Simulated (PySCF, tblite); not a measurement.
# C₃H₅B: diradical character, part 3 of 3

tblite 0.8.0 and PySCF 2.14.0. Atoms count from 0.

### 16 Diradical character: r2SCAN/def2-SVP, geometry of multiplicity 1

The job: settings as JSON, then the geometry in Å.

```
{"job": {"kind": "bs", "xc": "r2SCAN", "basis": "def2-SVP", "rks": true, "grid": 2}, "charge": 0, "high_spin_multiplicity": 3}
B      1.905376    -0.125541    -0.757755
C      0.811654    -0.071875     0.306394
C     -0.511125    -0.692539    -0.140267
C     -0.397809     0.779246    -0.067413
H      1.067089    -0.145846     1.369711
H     -1.075434    -1.227997     0.627098
H     -0.540120    -1.156083    -1.132318
H     -0.881937     1.315143     0.752689
H     -0.350572     1.337479    -1.008498
```

Level: r2SCAN/def2-SVP high-spin, broken-symmetry and restricted single points, gas phase.

Log:

```text
high-spin state, multiplicity 3
final grid: 71696 points
cycle   1  E = -141.7802475343  dE = -1.501e-02  |g| = 4.516e-02  |ddm| = 3.378e-01
cycle   2  E = -141.7795997980  dE =  6.477e-04  |g| = 5.909e-02  |ddm| = 1.123e-01
cycle   3  E = -141.7814392844  dE = -1.839e-03  |g| = 7.630e-03  |ddm| = 5.886e-02
cycle   4  E = -141.7814825527  dE = -4.327e-05  |g| = 1.942e-03  |ddm| = 1.538e-02
cycle   5  E = -141.7814858084  dE = -3.256e-06  |g| = 5.572e-04  |ddm| = 4.226e-03
cycle   6  E = -141.7814860488  dE = -2.404e-07  |g| = 2.329e-04  |ddm| = 1.200e-03
cycle   7  E = -141.7814860766  dE = -2.779e-08  |g| = 1.384e-04  |ddm| = 3.965e-04
cycle   8  E = -141.7814860894  dE = -1.279e-08  |g| = 2.459e-05  |ddm| = 2.584e-04
cycle   9  E = -141.7814860903  dE = -9.690e-10  |g| = 9.061e-06  |ddm| = 1.024e-04
converged SCF energy = -141.7814860903

broken-symmetry state, M_S = 0, start: spins of the second site flipped
final grid: 71696 points
cycle   1  E = -141.8153416057  dE = -5.239e-02  |g| = 5.482e-02  |ddm| = 6.875e-01
cycle   2  E = -141.8181450199  dE = -2.803e-03  |g| = 2.561e-02  |ddm| = 2.475e-01
cycle   3  E = -141.8186406498  dE = -4.956e-04  |g| = 2.451e-02  |ddm| = 7.924e-02
cycle   4  E = -141.8191060458  dE = -4.654e-04  |g| = 6.659e-03  |ddm| = 3.559e-02
cycle   5  E = -141.8192733507  dE = -1.673e-04  |g| = 3.116e-03  |ddm| = 4.051e-02
cycle   6  E = -141.8193189842  dE = -4.563e-05  |g| = 2.090e-03  |ddm| = 2.148e-02
cycle   7  E = -141.8193354873  dE = -1.650e-05  |g| = 7.392e-04  |ddm| = 1.386e-02
cycle   8  E = -141.8193403895  dE = -4.902e-06  |g| = 2.223e-04  |ddm| = 1.038e-02
cycle   9  E = -141.8193407160  dE = -3.265e-07  |g| = 9.559e-05  |ddm| = 3.165e-03
cycle  10  E = -141.8193407240  dE = -8.008e-09  |g| = 4.114e-05  |ddm| = 4.032e-04
converged SCF energy = -141.8193407240

<S^2> high spin = 2.0050, broken symmetry = 0.2518
E(HS) - E(BS) = 8308.13 cm-1
J_noodleman = -8308.13 cm-1
J_unprojected = -4154.07 cm-1
J_yamaguchi = -4738.70 cm-1

restricted closed-shell singlet
final grid: 71696 points
cycle   1  E = -141.8153061430  dE = -8.434e-03  |g| = 8.056e-02  |ddm| = 8.778e-01
cycle   2  E = -141.8137078339  dE =  1.598e-03  |g| = 1.136e-01  |ddm| = 4.385e-01
cycle   3  E = -141.8179869075  dE = -4.279e-03  |g| = 1.829e-02  |ddm| = 1.722e-01
cycle   4  E = -141.8180777276  dE = -9.082e-05  |g| = 4.701e-03  |ddm| = 3.422e-02
cycle   5  E = -141.8180830994  dE = -5.372e-06  |g| = 1.187e-03  |ddm| = 5.970e-03
cycle   6  E = -141.8180835251  dE = -4.258e-07  |g| = 2.366e-04  |ddm| = 2.108e-03
cycle   7  E = -141.8180835437  dE = -1.861e-08  |g| = 5.789e-05  |ddm| = 5.049e-04
cycle   8  E = -141.8180835448  dE = -1.082e-09  |g| = 8.530e-06  |ddm| = 1.117e-04
converged SCF energy = -141.8180835448
```

It took 14 s on 1 thread of Arm Neoverse V2, shared host; peak memory 0.44 GiB.

J and the spin gap of this run are not to be taken as properties: the broken-symmetry state has ⟨S²⟩ 0.25 where antiparallel sites give about 1.0, so the electrons meant to stay apart are largely paired.

In short:

```csv
quantity,value
closed shell less high spin,-23.0 kcal/mol
```

### 17 Diradical character: BP86/def2-SVP, geometry of multiplicity 1

The job, as its differences from that of step 16:

```diff
@@ -1,2 +1,2 @@
-{"job": {"kind": "bs", "xc": "r2SCAN", "basis": "def2-SVP", "rks": true, "grid": 2}, "charge": 0, "high_spin_multiplicity": 3}
+{"job": {"kind": "bs", "xc": "BP86", "basis": "def2-SVP", "rks": true, "grid": 1}, "charge": 0, "high_spin_multiplicity": 3}
 B      1.905376    -0.125541    -0.757755
```

With the program's defaults for keys left out, this is: BP86/def2-SVP high-spin, broken-symmetry and restricted single points, gas phase.

Log:

```text
high-spin state, multiplicity 3
final grid: 33080 points
cycle   1  E = -141.8558845707  dE = -1.985e-02  |g| = 6.151e-02  |ddm| = 4.595e-01
cycle   2  E = -141.8537632132  dE =  2.121e-03  |g| = 8.929e-02  |ddm| = 1.645e-01
cycle   3  E = -141.8579523511  dE = -4.189e-03  |g| = 1.271e-02  |ddm| = 9.165e-02
cycle   4  E = -141.8580767046  dE = -1.244e-04  |g| = 1.887e-03  |ddm| = 2.537e-02
cycle   5  E = -141.8580792612  dE = -2.557e-06  |g| = 4.781e-04  |ddm| = 4.104e-03
cycle   6  E = -141.8580794348  dE = -1.735e-07  |g| = 1.401e-04  |ddm| = 1.240e-03
cycle   7  E = -141.8580794468  dE = -1.202e-08  |g| = 8.149e-05  |ddm| = 3.400e-04
cycle   8  E = -141.8580794500  dE = -3.178e-09  |g| = 2.842e-05  |ddm| = 1.052e-04
converged SCF energy = -141.8580794500

broken-symmetry state, M_S = 0, start: spins of the second site flipped
final grid: 33080 points
cycle   1  E = -141.9001118769  dE = -5.688e-02  |g| = 6.383e-02  |ddm| = 7.758e-01
cycle   2  E = -141.9040396247  dE = -3.928e-03  |g| = 3.355e-02  |ddm| = 3.453e-01
cycle   3  E = -141.9048635025  dE = -8.239e-04  |g| = 3.301e-02  |ddm| = 1.254e-01
cycle   4  E = -141.9057386597  dE = -8.752e-04  |g| = 8.768e-03  |ddm| = 5.105e-02
cycle   5  E = -141.9061481062  dE = -4.094e-04  |g| = 4.595e-03  |ddm| = 6.789e-02
cycle   6  E = -141.9063643535  dE = -2.162e-04  |g| = 3.335e-03  |ddm| = 5.718e-02
cycle   7  E = -141.9064764806  dE = -1.121e-04  |g| = 1.870e-03  |ddm| = 4.452e-02
cycle   8  E = -141.9065618516  dE = -8.537e-05  |g| = 1.106e-03  |ddm| = 5.644e-02
cycle   9  E = -141.9065889831  dE = -2.713e-05  |g| = 8.402e-04  |ddm| = 2.967e-02
cycle  10  E = -141.9066089731  dE = -1.999e-05  |g| = 4.874e-04  |ddm| = 3.404e-02
cycle  11  E = -141.9066204365  dE = -1.146e-05  |g| = 3.609e-04  |ddm| = 4.345e-02
cycle  12  E = -141.9066213189  dE = -8.824e-07  |g| = 1.979e-04  |ddm| = 2.112e-02
cycle  13  E = -141.9066204073  dE =  9.116e-07  |g| = 1.082e-04  |ddm| = 1.270e-02
cycle  14  E = -141.9066211645  dE = -7.572e-07  |g| = 1.309e-04  |ddm| = 8.755e-03
cycle  15  E = -141.9066214285  dE = -2.639e-07  |g| = 5.012e-05  |ddm| = 7.834e-03
cycle  16  E = -141.9066214328  dE = -4.354e-09  |g| = 2.730e-05  |ddm| = 7.843e-04
converged SCF energy = -141.9066214328

<S^2> high spin = 2.0043, broken symmetry = 0.0000
E(HS) - E(BS) = 10653.73 cm-1
J_noodleman = -10653.73 cm-1
J_unprojected = -5326.87 cm-1
J_yamaguchi = -5315.32 cm-1

restricted closed-shell singlet
final grid: 33080 points
cycle   1  E = -141.9026545500  dE = -6.720e-03  |g| = 9.263e-02  |ddm| = 9.801e-01
cycle   2  E = -141.8985494584  dE =  4.105e-03  |g| = 1.513e-01  |ddm| = 6.168e-01
cycle   3  E = -141.9064228532  dE = -7.873e-03  |g| = 2.521e-02  |ddm| = 2.433e-01
cycle   4  E = -141.9066093601  dE = -1.865e-04  |g| = 6.254e-03  |ddm| = 5.583e-02
cycle   5  E = -141.9066200727  dE = -1.071e-05  |g| = 1.889e-03  |ddm| = 1.013e-02
cycle   6  E = -141.9066213445  dE = -1.272e-06  |g| = 4.812e-04  |ddm| = 3.651e-03
cycle   7  E = -141.9066214298  dE = -8.525e-08  |g| = 1.144e-04  |ddm| = 1.050e-03
cycle   8  E = -141.9066214334  dE = -3.562e-09  |g| = 2.369e-05  |ddm| = 2.018e-04
converged SCF energy = -141.9066214334
```

Wall time 6.4 s (1 thread of Arm Neoverse V2, shared host); peak memory 0.44 GiB.

The broken-symmetry state collapsed to a closed shell, so its J has no meaning.

In short:

```csv
quantity,value
closed shell less high spin,-30.5 kcal/mol
```

### 18 Diradical character: BP86/3-21G, geometry of multiplicity 1

The job, as its differences from that of step 17:

```diff
@@ -1,2 +1,2 @@
-{"job": {"kind": "bs", "xc": "BP86", "basis": "def2-SVP", "rks": true, "grid": 1}, "charge": 0, "high_spin_multiplicity": 3}
+{"job": {"kind": "bs", "xc": "BP86", "basis": "3-21G", "rks": true, "grid": 1, "x2c": false}, "charge": 0, "high_spin_multiplicity": 3}
 B      1.905376    -0.125541    -0.757755
```

With the program's defaults for keys left out, this is: BP86/3-21G high-spin, broken-symmetry and restricted single points, gas phase.

Log:

```text
high-spin state, multiplicity 3
final grid: 33080 points
cycle   1  E = -141.1426338895  dE =  3.040e-01  |g| = 2.227e-01  |ddm| = 2.196e+00
cycle   2  E = -141.0946290285  dE =  4.800e-02  |g| = 3.664e-01  |ddm| = 8.659e-01
cycle   3  E = -141.1717811082  dE = -7.715e-02  |g| = 3.109e-02  |ddm| = 4.930e-01
cycle   4  E = -141.1725253485  dE = -7.442e-04  |g| = 9.487e-03  |ddm| = 8.783e-02
cycle   5  E = -141.1726034616  dE = -7.811e-05  |g| = 2.932e-03  |ddm| = 2.184e-02
cycle   6  E = -141.1726079716  dE = -4.510e-06  |g| = 1.655e-03  |ddm| = 5.621e-03
cycle   7  E = -141.1726094120  dE = -1.440e-06  |g| = 1.796e-04  |ddm| = 2.755e-03
cycle   8  E = -141.1726094640  dE = -5.206e-08  |g| = 4.229e-05  |ddm| = 1.029e-03
cycle   9  E = -141.1726094681  dE = -4.086e-09  |g| = 4.075e-05  |ddm| = 3.775e-04
converged SCF energy = -141.1726094681

broken-symmetry state, M_S = 0, start: spins of the second site flipped
final grid: 33080 points
cycle   1  E = -141.2173104864  dE = -5.997e-02  |g| = 4.687e-02  |ddm| = 9.118e-01
cycle   2  E = -141.2207435963  dE = -3.433e-03  |g| = 2.795e-02  |ddm| = 4.504e-01
cycle   3  E = -141.2214665675  dE = -7.230e-04  |g| = 2.323e-02  |ddm| = 9.946e-02
cycle   4  E = -141.2220529287  dE = -5.864e-04  |g| = 5.670e-03  |ddm| = 5.265e-02
cycle   5  E = -141.2224582426  dE = -4.053e-04  |g| = 3.178e-03  |ddm| = 9.450e-02
cycle   6  E = -141.2226613740  dE = -2.031e-04  |g| = 2.296e-03  |ddm| = 7.963e-02
cycle   7  E = -141.2227440013  dE = -8.263e-05  |g| = 1.278e-03  |ddm| = 5.639e-02
cycle   8  E = -141.2227798625  dE = -3.586e-05  |g| = 7.601e-04  |ddm| = 3.777e-02
cycle   9  E = -141.2228006460  dE = -2.078e-05  |g| = 5.105e-04  |ddm| = 3.392e-02
cycle  10  E = -141.2228147498  dE = -1.410e-05  |g| = 2.626e-04  |ddm| = 4.412e-02
cycle  11  E = -141.2228170094  dE = -2.260e-06  |g| = 1.396e-04  |ddm| = 2.249e-02
cycle  12  E = -141.2228168780  dE =  1.315e-07  |g| = 4.541e-05  |ddm| = 1.297e-02
cycle  13  E = -141.2228170507  dE = -1.728e-07  |g| = 4.476e-05  |ddm| = 4.629e-03
cycle  14  E = -141.2228170962  dE = -4.544e-08  |g| = 1.277e-05  |ddm| = 3.438e-03
cycle  15  E = -141.2228170967  dE = -5.010e-10  |g| = 3.455e-06  |ddm| = 4.535e-04
converged SCF energy = -141.2228170967

<S^2> high spin = 2.0040, broken symmetry = 0.0000
E(HS) - E(BS) = 11019.30 cm-1
J_noodleman = -11019.30 cm-1
J_unprojected = -5509.65 cm-1
J_yamaguchi = -5498.69 cm-1

restricted closed-shell singlet
final grid: 33080 points
cycle   1  E = -141.2207112586  dE = -6.080e-03  |g| = 6.967e-02  |ddm| = 1.166e+00
cycle   2  E = -141.2188526664  dE =  1.859e-03  |g| = 1.084e-01  |ddm| = 5.480e-01
cycle   3  E = -141.2227658331  dE = -3.913e-03  |g| = 1.210e-02  |ddm| = 2.003e-01
cycle   4  E = -141.2228108879  dE = -4.505e-05  |g| = 4.031e-03  |ddm| = 4.066e-02
cycle   5  E = -141.2228166297  dE = -5.742e-06  |g| = 1.055e-03  |ddm| = 8.479e-03
cycle   6  E = -141.2228170821  dE = -4.523e-07  |g| = 2.013e-04  |ddm| = 2.461e-03
cycle   7  E = -141.2228170958  dE = -1.368e-08  |g| = 4.125e-05  |ddm| = 3.860e-04
cycle   8  E = -141.2228170966  dE = -8.093e-10  |g| = 1.706e-05  |ddm| = 1.633e-04
converged SCF energy = -141.2228170966
```

It took 3.3 s on 1 thread of Arm Neoverse V2, shared host; peak memory 0.44 GiB.

The broken-symmetry state collapsed to a closed shell, so its J has no meaning.

J and the spin gap of this run are not to be taken as properties: the basis is very small.

In short:

```csv
quantity,value
closed shell less high spin,-31.5 kcal/mol
```

### 19 Diradical character: CASSCF and SC-NEVPT2/def2-SVP (2,2) in dimethylsulfoxide, geometry of multiplicity 1

The job, as its differences from that of step 18:

```diff
@@ -1,2 +1,2 @@
-{"job": {"kind": "bs", "xc": "BP86", "basis": "3-21G", "rks": true, "grid": 1, "x2c": false}, "charge": 0, "high_spin_multiplicity": 3}
+{"job": {"kind": "cas", "basis": "def2-SVP", "active": "magnetic", "max": 8, "thr": 0.02, "orbitals": "low", "xc": "B3LYP", "solvent": "dimethylsulfoxide"}, "charge": 0, "high_spin_multiplicity": 3}
 B      1.905376    -0.125541    -0.757755
```

With the program's defaults for keys left out, this is: CASSCF and SC-NEVPT2/def2-SVP spin states, IEF-PCM dimethylsulfoxide.

Log:

```text
start orbitals: natural orbitals of the high-spin B3LYP determinant (converged)
active space: 2 electrons in 2 orbitals, 13 closed; orbitals optimised for multiplicities 1
macro   0  E = -140.9406265216  dE =  0.000e+00  |g| = 6.373e-01
macro   1  E = -140.9722517148  dE = -3.163e-02  |g| = 1.032e-01
macro   2  E = -140.9745800253  dE = -2.328e-03  |g| = 5.394e-02
macro   3  E = -140.9748234513  dE = -2.434e-04  |g| = 1.590e-02
macro   4  E = -140.9748498139  dE = -2.636e-05  |g| = 5.028e-03
macro   5  E = -140.9748521681  dE = -2.354e-06  |g| = 1.342e-03
macro   6  E = -140.9748523892  dE = -2.211e-07  |g| = 3.880e-04
macro   7  E = -140.9748524252  dE = -3.600e-08  |g| = 2.411e-04
CASSCF converged, mean energy = -140.9748524252
2S+1 = 3  root 0  E(CAS) = -140.87098658  E(NEVPT2) = -141.34840232  occupations 1.000 1.000
2S+1 = 1  root 0  E(CAS) = -140.97485243  E(NEVPT2) = -141.42670802  occupations 1.911 0.089
2S+1 = 1  root 1  E(CAS) = -140.68158176  E(NEVPT2) = -141.24688071  occupations 1.015 0.985
2S+1 = 1  root 2  E(CAS) = -140.51494792  E(NEVPT2) = -141.10029995  occupations 1.911 0.089
D(spin-spin) = -0.5485 cm-1, E/D = 0.037
D(spin-orbit) = -0.0001 cm-1, D(total) = -0.5485 cm-1, E/D = 0.036
```

Wall time 3.9 s (1 thread of Arm Neoverse V2, shared host); peak memory 0.44 GiB.

The solvent's field is frozen at that of the high-spin determinant; only differences between these total energies have meaning.

J and the spin gap of this run are not to be taken as properties: the orbitals were optimised for multiplicity 1 alone, so the other state lies too high.

### 20 Diradical character: r2SCAN/def2-SVP, other SCF options, geometry of multiplicity 1

The job: settings as JSON, then the geometry in Å.

```
{"job": {"kind": "bs", "xc": "r2SCAN", "basis": "def2-SVP", "rks": true, "grid": 2, "scf": {"max_cycle": 98}}, "charge": 0, "high_spin_multiplicity": 3}
B      1.905376    -0.125541    -0.757755
C      1.577259    -0.109441    -0.438510
C     -0.511125    -0.692539    -0.140267
C     -0.397809     0.779246    -0.067413
H      1.067089    -0.145846     1.369711
H     -1.075434    -1.227997     0.627098
H     -0.540120    -1.156083    -1.132318
H     -0.881937     1.315143     0.752689
H     -0.350572     1.337479    -1.008498
```

With the program's defaults for keys left out, this is: r2SCAN/def2-SVP high-spin, broken-symmetry and restricted single points, gas phase.

Log:

```text
high-spin state, multiplicity 3
final grid: 71696 points
cycle   1  E = -136.1567814767  dE =  2.118e+00  |g| = 6.317e-01  |ddm| = 3.923e+00
cycle   2  E = -135.9459047366  dE =  2.109e-01  |g| = 7.486e-01  |ddm| = 2.471e+00
cycle   3  E = -136.3034959478  dE = -3.576e-01  |g| = 3.573e-01  |ddm| = 2.578e+00
cycle   4  E = -136.2992952804  dE =  4.201e-03  |g| = 3.118e-01  |ddm| = 2.412e+00
cycle   5  E = -136.3734004969  dE = -7.411e-02  |g| = 1.710e-01  |ddm| = 2.402e+00
cycle   6  E = -136.3971885397  dE = -2.379e-02  |g| = 9.779e-02  |ddm| = 2.870e-01
cycle   7  E = -136.4052587446  dE = -8.070e-03  |g| = 5.874e-02  |ddm| = 2.381e-01
cycle   8  E = -136.4067154300  dE = -1.457e-03  |g| = 5.308e-02  |ddm| = 2.556e-01
cycle   9  E = -136.4089164806  dE = -2.201e-03  |g| = 1.393e-02  |ddm| = 1.621e-01
cycle  10  E = -136.4091838313  dE = -2.674e-04  |g| = 5.702e-03  |ddm| = 6.145e-02
cycle  11  E = -136.4092418705  dE = -5.804e-05  |g| = 6.722e-03  |ddm| = 3.854e-02
cycle  12  E = -136.4092654715  dE = -2.360e-05  |g| = 7.120e-03  |ddm| = 1.437e-02
cycle  13  E = -136.4090754314  dE =  1.900e-04  |g| = 4.196e-03  |ddm| = 1.373e-01
cycle  14  E = -136.4090314225  dE =  4.401e-05  |g| = 2.354e-03  |ddm| = 1.205e-01
cycle  15  E = -136.4090360061  dE = -4.584e-06  |g| = 6.592e-04  |ddm| = 9.236e-03
cycle  16  E = -136.4090363700  dE = -3.639e-07  |g| = 1.044e-04  |ddm| = 3.632e-03
cycle  17  E = -136.4090363746  dE = -4.565e-09  |g| = 6.994e-05  |ddm| = 7.868e-04
converged SCF energy = -136.4090363746

broken-symmetry state, M_S = 0, start: spins of the second site flipped
final grid: 71696 points
cycle   1  E = -136.4183134231  dE = -1.422e-02  |g| = 4.230e-02  |ddm| = 7.832e-01
cycle   2  E = -136.4176006147  dE =  7.128e-04  |g| = 5.545e-02  |ddm| = 2.091e-01
cycle   3  E = -136.4193344138  dE = -1.734e-03  |g| = 2.518e-02  |ddm| = 1.327e-01
cycle   4  E = -136.4196037980  dE = -2.694e-04  |g| = 1.444e-02  |ddm| = 5.848e-02
cycle   5  E = -136.4197478734  dE = -1.441e-04  |g| = 3.259e-03  |ddm| = 3.388e-02
cycle   6  E = -136.4197691442  dE = -2.127e-05  |g| = 2.357e-03  |ddm| = 1.355e-02
cycle   7  E = -136.4197703000  dE = -1.156e-06  |g| = 2.383e-03  |ddm| = 7.139e-04
cycle   8  E = -136.4197256539  dE =  4.465e-05  |g| = 7.739e-04  |ddm| = 4.353e-02
cycle   9  E = -136.4197228133  dE =  2.841e-06  |g| = 1.424e-04  |ddm| = 1.406e-02
cycle  10  E = -136.4197228246  dE = -1.130e-08  |g| = 4.674e-05  |ddm| = 9.148e-04
cycle  11  E = -136.4197228267  dE = -2.080e-09  |g| = 1.255e-05  |ddm| = 1.986e-04
converged SCF energy = -136.4197228267

<S^2> high spin = 2.0059, broken symmetry = 0.7873
E(HS) - E(BS) = 2345.41 cm-1
J_noodleman = -2345.41 cm-1
J_unprojected = -1172.70 cm-1
J_yamaguchi = -1924.74 cm-1

restricted closed-shell singlet
final grid: 71696 points
cycle   1  E = -135.8868597605  dE =  3.772e-01  |g| = 8.265e-01  |ddm| = 3.816e+00
cycle   2  E = -135.6325524203  dE =  2.543e-01  |g| = 1.380e+00  |ddm| = 4.467e+00
cycle   3  E = -136.2601290505  dE = -6.276e-01  |g| = 4.494e-01  |ddm| = 1.846e+00
cycle   4  E = -136.2448269516  dE =  1.530e-02  |g| = 4.334e-01  |ddm| = 3.236e+00
cycle   5  E = -136.3897501763  dE = -1.449e-01  |g| = 1.862e-01  |ddm| = 1.935e+00
cycle   6  E = -136.3919560697  dE = -2.206e-03  |g| = 1.725e-01  |ddm| = 5.741e-01
cycle   7  E = -136.4016960270  dE = -9.740e-03  |g| = 1.951e-02  |ddm| = 2.850e-01
cycle   8  E = -136.4018364073  dE = -1.404e-04  |g| = 1.037e-02  |ddm| = 3.235e-02
cycle   9  E = -136.4018352969  dE =  1.110e-06  |g| = 9.398e-03  |ddm| = 6.734e-03
cycle  10  E = -136.4018607240  dE = -2.543e-05  |g| = 7.172e-03  |ddm| = 9.461e-03
cycle  11  E = -136.4018782155  dE = -1.749e-05  |g| = 4.729e-03  |ddm| = 7.071e-03
cycle  12  E = -136.4018929101  dE = -1.469e-05  |g| = 5.320e-04  |ddm| = 1.840e-02
cycle  13  E = -136.4018930392  dE = -1.290e-07  |g| = 1.745e-04  |ddm| = 1.093e-03
cycle  14  E = -136.4018930556  dE = -1.646e-08  |g| = 3.439e-05  |ddm| = 4.730e-04
cycle  15  E = -136.4018930562  dE = -5.885e-10  |g| = 1.403e-05  |ddm| = 8.638e-05
converged SCF energy = -136.4018930562
```

Run time: 21 s. Hardware: 1 thread of Arm Neoverse V2, shared host; peak memory 0.44 GiB.

What is wrong: the input is at fault (atoms too close), so its values are no properties of the molecule.

### 21 Spin gaps side by side

J for H = −2J S1·S2; the gap is low spin less high spin (projected; unprojected where the broken-symmetry state collapsed; or NEVPT2):

```csv
step,level,geometry,J (cm⁻¹),gap (kcal/mol),time
5,"CASSCF and SC-NEVPT2/def2-SVP (2,2)",geometry of multiplicity 3,–,-30.6,1.3 s
9,BP86/def2-SVP,geometry of multiplicity 3,–,-29.2,7.5 s
13,"CASSCF and SC-NEVPT2/def2-SVP (2,2)",geometry of multiplicity 1,–,-31.7,1.3 s
17,BP86/def2-SVP,geometry of multiplicity 1,–,-30.5,6.4 s
```

CASSCF times leave out a start SCF that an earlier step had already made.

### 22 Results

What follows sums up all 3 parts.

| quantity | value |
| --- | --- |
| low less high spin (NEVPT2) (step 5, CASSCF and SC-NEVPT2/def2-SVP (2,2), geometry of multiplicity 3) | -30.6 kcal/mol |
| diradical index y0 (step 5, CASSCF and SC-NEVPT2/def2-SVP (2,2), geometry of multiplicity 3) | 0.10 |
| zero-field D (step 5, CASSCF and SC-NEVPT2/def2-SVP (2,2), geometry of multiplicity 3) | -0.373 cm⁻¹ |
| relaxed multiplicity 1 less 3 (PBE0-D3(BJ)/def2-SVP, unprojected, ⟨S²⟩ 0.05 and 2.00) | -27.4 kcal/mol |
| runs | 0 failed, 2 ended on unsound input |

Step 6 is set aside for J and the spin gap: the orbitals were optimised for multiplicity 1 alone, so the other state lies too high. Step 7 is set aside for J and the spin gap: the broken-symmetry state has ⟨S²⟩ 0.39 where antiparallel sites give about 1.0, so the electrons meant to stay apart are largely paired. Step 8 is set aside for J and the spin gap: the broken-symmetry state has ⟨S²⟩ 0.27 where antiparallel sites give about 1.0, so the electrons meant to stay apart are largely paired. Step 10 is set aside for J and the spin gap: the basis is very small. In steps 5, 13 y0 is under 0.15: in the low-spin state the magnetic electrons pair up in one orbital, so J is a formal number and only the gap is given.
